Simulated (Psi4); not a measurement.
# SnHSCl (SMILES [SH][Sn][Cl]) at 6 levels

Wanted: a comparison of 6 runs (PBE/def2-SVP, PBE0/def2-SVP, r2SCAN-3c/def2-mTZVPP, CCSD/3-21G) of SnHSCl. 

The results are computed with Psi4 1.11.

1 further run of the same task is left out (it didn't finish).

## (1) The system as given

The species is SnHSCl (4 atoms), meant as a singlet with charge 0. As SMILES, `[SH][Sn][Cl]`. The coordinates come from a PBE0-D4/def2-TZVP relaxation.

Bond lengths: S1–Sn2 2.427 Å, Sn2–Cl3 2.379 Å, S1–H4 1.344 Å. Angles: S1–Sn2–Cl3 96.5°, Sn2–S1–H4 93.1°.

## (2) The energy at PBE/def2-SVP (core potential) (run 1)

The input, clhssn.json:

```json
{
  "schema_name": "qcschema_input",
  "schema_version": 1,
  "molecule": {
    "schema_name": "qcschema_molecule",
    "schema_version": 2,
    "symbols": ["S", "Sn", "Cl", "H"],
    "geometry": [0.35092214, 2.81285734, -0.77422079, -2.63749075, -0.66461668, -0.64590839, 0.16780768, -3.68553286, 1.14857554, 2.22364073, 1.42353069, 0.2331922],
    "molecular_charge": 0,
    "molecular_multiplicity": 1,
    "fix_symmetry": "c1",
    "fix_com": true,
    "fix_orientation": true
  },
  "driver": "energy",
  "model": {
    "method": "pbe",
    "basis": "def2-SVP"
  },
  "keywords": {
    "puream": true,
    "e_convergence": 1e-09,
    "d_convergence": 1e-08,
    "scf_type": "pk",
    "dft_radial_points": 99,
    "dft_spherical_points": 590,
    "scf_properties": ["QUADRUPOLE", "MAYER_INDICES", "DIPOLE"]
  }
}
```

Run with:

```console
psi4 --qcschema clhssn.json -n 1 --memory 1600MB
```

stdout:

```text
[...]
    !!!  WARNING: ECP capability is in beta. Please check occupations closely.  !!!
[...]
  Running in c1 symmetry.
[...]
  Nuclear repulsion =  213.489034279884720
[...]
  Multiplicity = 1
[...]
  Nalpha       = 28
  Nbeta        = 28
[...]
    Number of basis functions: 67
[...]
   @RKS iter   1: -1072.65594659237217   -1.08924e+00   6.21577e-03 ADIIS/DIIS
[...]
   @RKS iter  12: -1072.75132627371840   -2.04636e-12   3.54932e-09 DIIS
[...]
    Orbital Energies [Eh]
    ---------------------
    Doubly Occupied:
       1A   -100.615985     2A    -88.031541     3A     -9.151066
       4A     -7.676075     5A     -6.978316     6A     -6.973587
       7A     -6.972145     8A     -5.702900     9A     -5.698792
      10A     -5.696034    11A     -4.919307    12A     -3.303452
      13A     -3.299475    14A     -3.295892    15A     -0.966320
      16A     -0.963849    17A     -0.962169    18A     -0.960858
      19A     -0.957885    20A     -0.715529    21A     -0.654677
      22A     -0.433421    23A     -0.364474    24A     -0.295956
      25A     -0.279196    26A     -0.272155    27A     -0.237840
      28A     -0.231141
[...]
  @RKS Final Energy: -1072.75132627371840
   => Energetics <=
    Nuclear Repulsion Energy =            213.4890342798847200
    One-Electron Energy =               -1988.5122976099021344
    Two-Electron Energy =                 774.2856145306949429
    DFT Exchange-Correlation Energy =     -72.0136774743958057
    Empirical Dispersion Energy =           0.0000000000000000
    VV10 Nonlocal Energy =                  0.0000000000000000
    Total Energy =                      -1072.7513262737184050
[...]
 Multipole Moments:
 ------------------------------------------------------------------------------------
     Multipole            Electronic (a.u.)      Nuclear  (a.u.)        Total (a.u.)
 ------------------------------------------------------------------------------------
 L = 1.  Multiply by 2.5417464519 to convert [e a0] to [Debye]
 Dipole X            :         46.7704083          -47.3336710           -0.5632627
 Dipole Y            :         30.9554971          -30.8463774            0.1091197
 Dipole Z            :          6.6298767           -6.8385408           -0.2086641
 Magnitude           :                                                    0.6105020
 L = 2.  Multiply by 1.3450342976 to convert [e a0^2] to [Debye ang]
 Quadrupole XX       :       -194.7681913          160.4334938          -34.3346974
 Quadrupole XY       :        -46.7354850           47.0093389            0.2738539
[...]
```

The result, in JSON:

```text
{
 "driver": "energy",
 "model": {
  "method": "pbe",
  "basis": "def2-SVP"
 },
 "success": true,
 "return_result": -1072.7513262737184,
 "properties": {
  "calcinfo_nbasis": 67,
  "calcinfo_nmo": 67,
  "calcinfo_nalpha": 28,
  "calcinfo_nbeta": 28,
  "calcinfo_natom": 4,
  "nuclear_repulsion_energy": 213.48903427988472,
  "return_energy": -1072.7513262737184,
  "scf_one_electron_energy": -1988.5122976099021,
  "scf_two_electron_energy": 774.2856145306949,
  "scf_xc_energy": -72.0136774743958,
  "scf_dipole_moment": [-0.5632626863302974, 0.10911969171817049, -0.20866412767452136],
  "scf_total_energy": -1072.7513262737184,
  "scf_iterations": 12
 }
}
```

Wall time 9.6 s (1 thread of Intel Xeon Platinum 8259CL at 2.50GHz (Skylake/Cascade Lake), shared host); peak memory 0.59 GiB.

## (3) Energy and forces at PBE0/def2-SVP (core potential) (run 2)

The input, clhssn.py:

```python
import psi4

psi4.set_memory('1600 MB')
psi4.set_num_threads(1)
psi4.core.set_output_file('psi4.out', False)

mol = psi4.geometry("""
0 1
S      0.35092214     2.81285734    -0.77422079
Sn    -2.63749075    -0.66461668    -0.64590839
Cl     0.16780768    -3.68553286     1.14857554
H      2.22364073     1.42353069     0.23319220
units bohr
symmetry c1
no_reorient
no_com
""")

options = {'basis': 'def2-SVP', 'puream': True, 'e_convergence': 1e-09, 'd_convergence': 1e-08, 'scf_type': 'pk', 'dft_radial_points': 99, 'dft_spherical_points': 590}
psi4.set_options(options)

e_tot, wfn = psi4.gradient("pbe0", return_wfn=True)
psi4.oeprop(wfn, "MULLIKEN_CHARGES", "WIBERG_LOWDIN_INDICES", "DIPOLE")
print('gradient / Eh bohr^-1')
print(e_tot.np.round(6))
print(f'energy = {wfn.energy():.10f} Eh')
```

Run with:

```console
python clhssn.py
```

psi4.out, cut to the lines that bear on the results:

```text
[...]
  Running in c1 symmetry.
[...]
  Nuclear repulsion =  213.489034279884720
[...]
  Multiplicity = 1
[...]
  Nalpha       = 28
  Nbeta        = 28
[...]
    Number of basis functions: 67
[...]
   @RKS iter   1: -1072.75412241538288   -1.25899e+00   5.48428e-03 DIIS/ADIIS
[...]
   @RKS iter  11: -1072.82774326696676   -2.27374e-13   3.81924e-09 DIIS
[...]
  @RKS Final Energy: -1072.82774326696676
   => Energetics <=
    Nuclear Repulsion Energy =            213.4890342798847200
    One-Electron Energy =               -1988.5607892982718568
    Two-Electron Energy =                 756.8536697490665119
    DFT Exchange-Correlation Energy =     -54.6096579976461811
    Empirical Dispersion Energy =           0.0000000000000000
    VV10 Nonlocal Energy =                  0.0000000000000000
    Total Energy =                      -1072.8277432669667633
[...]
  -Total Gradient:
     Atom            X                  Y                   Z
    ------   -----------------  -----------------  -----------------
       1       -0.000631603904    -0.006019731642     0.001635393683
       2        0.008180708460    -0.000063290479     0.002570056217
       3       -0.004225939661     0.003910718078    -0.002509696754
       4       -0.003319804221     0.002201103603    -0.001703479077
[...]
 Multipole Moments:
 ------------------------------------------------------------------------------------
     Multipole            Electronic (a.u.)      Nuclear  (a.u.)        Total (a.u.)
 ------------------------------------------------------------------------------------
 L = 1.  Multiply by 2.5417464519 to convert [e a0] to [Debye]
 Dipole X            :         46.6716219          -47.3336710           -0.6620490
 Dipole Y            :         30.9456092          -30.8463774            0.0992318
 Dipole Z            :          6.6021151           -6.8385408           -0.2364257
 Magnitude           :                                                    0.7099669
[...]
  Mulliken Charges: (a.u.)
   Center  Symbol    Alpha    Beta     Spin     Total
       1     S     8.15031  8.15031  0.00000 -0.30061
       2    SN    10.73169 10.73169  0.00000  0.53663
       3    CL     8.67219  8.67219  0.00000 -0.34439
       4     H     0.44582  0.44582  0.00000  0.10837
   Total alpha = 28.00000, Total beta = 28.00000, Total charge = -0.00000
  Wiberg Bond Indices using Orthogonal Lowdin Orbitals:
[...]
```

On the terminal:

```text
gradient / Eh bohr^-1
[[-6.320e-04 -6.020e-03  1.635e-03]
 [ 8.181e-03 -6.300e-05  2.570e-03]
 [-4.226e-03  3.911e-03 -2.510e-03]
 [-3.320e-03  2.201e-03 -1.703e-03]]
energy = -1072.8277432670 Eh
```

It took 14 s on 1 thread of Intel Xeon Platinum 8259CL at 2.50GHz (Skylake/Cascade Lake), shared host; peak memory 0.59 GiB.

## (4) Energy and one-electron properties at r2SCAN-3c/def2-mTZVPP (core potential) (run 3)

The input, job.dat:

```
memory 1600 mb

molecule {
  0 1
  S      0.35092214     2.81285734    -0.77422079
  Sn    -2.63749075    -0.66461668    -0.64590839
  Cl     0.16780768    -3.68553286     1.14857554
  H      2.22364073     1.42353069     0.23319220
  units bohr
  symmetry c1
}

set reference rks
set scf_type pk

e_tot, wfn = energy("r2scan-3c", return_wfn=True)
oeprop(wfn, "ESP_AT_NUCLEI", "MAYER_INDICES", "MULLIKEN_CHARGES", "WIBERG_LOWDIN_INDICES", title="R2SCAN-3C")
```

Run with:

```console
psi4 -i job.dat -o job.out -n 1
```

job.out:

```text
[...]
    !!!  WARNING: ECP capability is in beta. Please check occupations closely.  !!!
[...]
  Running in c1 symmetry.
[...]
  Nuclear repulsion =  213.489034279884720
[...]
  Multiplicity = 1
[...]
  Nalpha       = 28
  Nbeta        = 28
[...]
    Number of basis functions: 95
[...]
   @RKS iter   1: -1073.16731250204361   -9.55894e-01   7.98678e-03 ADIIS/DIIS
[...]
   @RKS iter   9: -1073.42942019424390   -4.83171e-08   3.69821e-07 DIIS
[...]
    Orbital Energies [Eh]
    ---------------------
    Doubly Occupied:
       1A   -101.196159     2A    -88.566185     3A     -9.351635
       4A     -7.860900     5A     -7.093964     6A     -7.089952
       7A     -7.088659     8A     -5.806788     9A     -5.803119
      10A     -5.800679    11A     -5.073399    12A     -3.416411
      13A     -3.411751    14A     -3.407634    15A     -1.003382
      16A     -1.000819    17A     -0.998198    18A     -0.997319
      19A     -0.993768    20A     -0.758000    21A     -0.689610
      22A     -0.453010    23A     -0.384832    24A     -0.316045
      25A     -0.300303    26A     -0.292812    27A     -0.254895
      28A     -0.247967
[...]
  @RKS Final Energy: -1073.42942019424390
   => Energetics <=
    Nuclear Repulsion Energy =            213.4890342798847200
    One-Electron Energy =               -1988.7766967045195088
    Two-Electron Energy =                 774.2659086535302322
    DFT Exchange-Correlation Energy =     -72.4104792137936073
    Empirical Dispersion Energy =           0.0028127906544148
    VV10 Nonlocal Energy =                  0.0000000000000000
    Total Energy =                      -1073.4294201942439031
[...]
 Multipole Moments:
 ------------------------------------------------------------------------------------
     Multipole            Electronic (a.u.)      Nuclear  (a.u.)        Total (a.u.)
 ------------------------------------------------------------------------------------
 L = 1.  Multiply by 2.5417464519 to convert [e a0] to [Debye]
 Dipole X            :        -41.8904141           41.1784220           -0.7119921
 Dipole Y            :         -3.9027791            4.0920541            0.1892750
 Dipole Z            :        -11.8640285           11.5845445           -0.2794840
 Magnitude           :                                                    0.7879524
[...]
  Mulliken Charges: (a.u.)
   Center  Symbol    Alpha    Beta     Spin     Total
       1     S     8.26748  8.26748  0.00000 -0.53496
       2    SN    10.59284 10.59284  0.00000  0.81432
       3    CL     8.73713  8.73713  0.00000 -0.47427
       4     H     0.40255  0.40255  0.00000  0.19490
   Total alpha = 28.00000, Total beta = 28.00000, Total charge =  0.00000
  Mayer Bond Indices:
[...]
```

Wall time 12 s (1 thread of Intel Xeon Platinum 8259CL at 2.50GHz (Skylake/Cascade Lake), shared host); peak memory 0.83 GiB.

Atomic charges (e):

```
atom  Mulliken
  S1    -0.535
 Sn2    +0.814
 Cl3    -0.474
  H4    +0.195
```

Runs 4 to 5 aren't shown in full; the table further down has their settings and results.

## (5) The energy at CCSD/3-21G (run 6)

The input, clhssn.py:

```python
import psi4

psi4.set_memory(1600000000)
psi4.set_num_threads(1)
psi4.core.set_output_file('output.dat', False)

geom = psi4.geometry("""
0 1
S      0.185700     1.488500    -0.409700
Sn    -1.395700    -0.351700    -0.341800
Cl     0.088800    -1.950300     0.607800
H      1.176700     0.753300     0.123400
symmetry c1
no_reorient
no_com
""")

options = {'basis': '3-21G', 'reference': 'rhf', 'puream': True, 'e_convergence': 1e-09, 'd_convergence': 1e-08, 'scf_type': 'pk', 'num_frozen_docc': 28}
psi4.set_options(options)

e = psi4.energy('ccsd')
print(f'ccsd energy: {e:.10f} Eh')
```

Run with:

```console
python clhssn.py
```

output.dat:

```text
[...]
  Running in c1 symmetry.
[...]
  Nuclear repulsion =  422.245878572273398
[...]
  Multiplicity = 1
[...]
  Nalpha       = 42
  Nbeta        = 42
[...]
    Number of basis functions: 59
[...]
   @RHF iter   1: -6849.63833349854303   -3.63487e+00   8.42568e-03 DIIS/ADIIS
[...]
   @RHF iter  11: -6849.81478748340669   -3.63798e-12   4.58894e-09 DIIS
[...]
    Orbital Energies [Eh]
    ---------------------
    Doubly Occupied:
       1A   -1034.939993     2A   -156.284247     3A   -145.429157
       4A   -145.428987     5A   -145.428715     6A   -104.089555
       7A    -91.317997     8A    -31.593680     9A    -26.968353
      10A    -26.967234    11A    -26.965930    12A    -19.135086
      13A    -19.134710    14A    -19.133445    15A    -19.132743
      16A    -19.132166    17A    -10.483046    18A     -8.918711
      19A     -7.945962    20A     -7.943126    21A     -7.942935
      22A     -6.593263    23A     -6.591372    24A     -6.588916
      25A     -5.608158    26A     -3.990700    27A     -3.988721
      28A     -3.984782    29A     -1.477453    30A     -1.475168
      31A     -1.472943    32A     -1.470825    33A     -1.467424
      34A     -1.078806    35A     -0.981484    36A     -0.612960
[...]
  @RHF Final Energy: -6849.81478748340669
   => Energetics <=
    Nuclear Repulsion Energy =            422.2458785722733978
    One-Electron Energy =              -10295.3561925818612508
    Two-Electron Energy =                3023.2955265261807654
    Total Energy =                      -6849.8147874834066897
[...]
 Multipole Moments:
 ------------------------------------------------------------------------------------
     Multipole            Electronic (a.u.)      Nuclear  (a.u.)        Total (a.u.)
 ------------------------------------------------------------------------------------
 L = 1.  Multiply by 2.5417464519 to convert [e a0] to [Debye]
 Dipole X            :        120.1051273         -121.1834121           -1.0782848
 Dipole Y            :         49.4940242          -49.4556445            0.0383797
 Dipole Z            :         24.5764388          -24.9239758           -0.3475370
 Magnitude           :                                                    1.1335577
[...]
      * MP2 total energy                      = -6849.953024356311289
[...]
      * CCSD total energy                     = -6849.977565982845590
```

Standard output:

```text
ccsd energy: -6849.9775659828 Eh
```

Wall time 4.5 s (1 thread of Intel Xeon Platinum 8259CL at 2.50GHz (Skylake/Cascade Lake), shared host); peak memory 0.24 GiB.

## (6) The series

```
run                                                                              level        task         integration grid    partner   energy (Eh)  dipole moment (D)  HOMO energy (eV)  LUMO energy (eV)  wall time
  1                                                      PBE/def2-SVP (core potential)      energy  99 radial × 590 angular       base  -1072.751326               1.55             -6.29             -3.27      9.6 s
  2                                                     PBE0/def2-SVP (core potential)    gradient  99 radial × 590 angular       base  -1072.827743               1.80             -7.36             -2.68       14 s
  3                                             r2SCAN-3c/def2-mTZVPP (core potential)  properties  75 radial × 302 angular  gas phase  -1073.429420               2.00             -6.75             -3.41       12 s
  4  r2SCAN-3c/def2-mTZVPP (density fitting with def2-universal-jkfit, core potential)      energy  75 radial × 302 angular       base  -1073.429452               2.00             -6.75             -3.41       11 s
  5                            r2SCAN-3c/def2-mTZVPP (density fitting, core potential)      energy  75 radial × 302 angular       base  -1073.429458               2.00             -6.75             -3.41       11 s
  6                                                                         CCSD/3-21G      energy                        –       base  -6849.977566                  –             -9.72             -0.56      4.5 s
```

## (7) Summary of results

```
                                           quantity           value
                                run 6: total energy  -6849.97757 Eh
         run 6: HOMO energy (Hartree–Fock orbitals)        -9.72 eV
         run 6: LUMO energy (Hartree–Fock orbitals)        -0.56 eV
       run 6: HOMO–LUMO gap (Hartree–Fock orbitals)         9.15 eV
run 6: correlation energy (28 core orbitals frozen)      -162.8 mEh
                               run 6: T1 diagnostic           0.014
```

Over runs 1, 2, 3, 4, 5 the dipole moment (its size) runs from 1.55 D (PBE/def2-SVP) to 2.00 D (r2SCAN-3c/def2-mTZVPP). The two ends differ in method and basis. Over runs 1, 2, 3, 4, 5 the HOMO–LUMO gap runs from 3.02 eV (PBE/def2-SVP) to 4.68 eV (PBE0/def2-SVP). Totals of different functionals can't be ranked against each other. Some runs of one species differ in core potentials or relativity; totals across that change don't compare. In run 6 relativity is left out where basis or elements ask for it. All runs together took 62 s, the longest 14 s.
